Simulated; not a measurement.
# Ti6CO: the cost of one run

Method: DFT PBE+D3(BJ), scalar-relativistic, plane waves, PAW.

2 further runs of the same task are left out: 2 set aside as unsound or not needed.

### Step 1. The system as given

It takes space group Im-3m (No. 229, cubic). Conventional cell: a = 3.195 Å, b = 3.195 Å, c = 3.195 Å, α = 90.00°, β = 90.00°, γ = 90.00°. Ti (site symmetry m-3m) is surrounded by 8 Ti at 2.77 Å.

Structure file:

```xyz
1
Lattice="-1.5977 1.5977 1.5977 1.5977 -1.5977 1.5977 1.5977 1.5977 -1.5977" Properties=species:S:1:pos:R:3 pbc="T T T"
Ti    0.0000    0.0000    0.0000
```

This cell was relaxed beforehand with the same method: volume 16.31 Å³/atom, gap on the mesh none (metal).

### Step 2. Plan of the scan

Atoms count from 1 in the order of the input.

CO (O end down) is moved over the surface cell at a fixed height above a rigid substrate; the origin of the map has the adsorbate above Ti6; the height is held at 3.60 Å.

The axes are (1) position of O7 along the first surface vector, from above Ti6: 6 values from 0.000 to 0.833, periodic; (2) position of O7 along the second surface vector, from above Ti6: 6 values from 0.000 to 0.833, periodic.

Nothing else is relaxed. Points are written as (first, second).

The two vectors of the plane (Å): (4.519, 0.000, 0.000); (-2.260, 3.913, 0.000).

### Step 3. Point (0/6, 0/6) of the map's two axes

A dipole layer in the vacuum cancels the field that periodic copies would set up if the slab's two faces differ.

The input, input.yaml:

```yaml
crystal:
  lattice:
    - [4.518955723, 0.0, 0.0]
    - [-2.2594778615, 3.9135304547, 0.0]
    - [0.0, 0.0, 23.2376940509]
  atoms:
    - { symbol: Ti, position: [0.6666666667, 0.3333333333, 0.1721341193] }
    - { symbol: Ti, position: [0.3333333333, 0.6666666667, 0.211829451] }
    - { symbol: Ti, position: [0.0, 0.0, 0.2515247828] }
    - { symbol: Ti, position: [0.6666666667, 0.3333333333, 0.2890012071] }
    - { symbol: Ti, position: [0.3333333333, 0.6666666667, 0.3194298608] }
    - { symbol: Ti, position: [0.0, 0.0, 0.3652554351] }
    - { symbol: O, position: [0.0, 0.0, 0.5201761425] }
    - { symbol: C, position: [0.0, 0.0, 0.5696647018] }
basis:
  ecutwfc: 420
kpoints:
  mp_grid: { grid: [6, 6, 1] }
hamiltonian:
  xc: pbe
  pseudopotentials: { kind: paw, paw: { folder: soft_1 } }
  dispersion: d3bj
scf:
  occupations: { method: gaussian, width: 0.1 }
output:
  forces: true
  eigenvalues: true
efield:
  axis: 3
  dipole_correction: true
  ramp_width: 0.04
```

Launch:

```sh
> dft run input.yaml --threads 1 --pin off --max-ram 3072MiB --backend cpu --events-out ev --progress --plain --runs-dir out
```

**Question.** How long does this run take on 1 thread of AMD EPYC 7R43 (Zen 3), shared host, and how much memory does it need?

About 29 s, with a peak of 0.58 GiB.
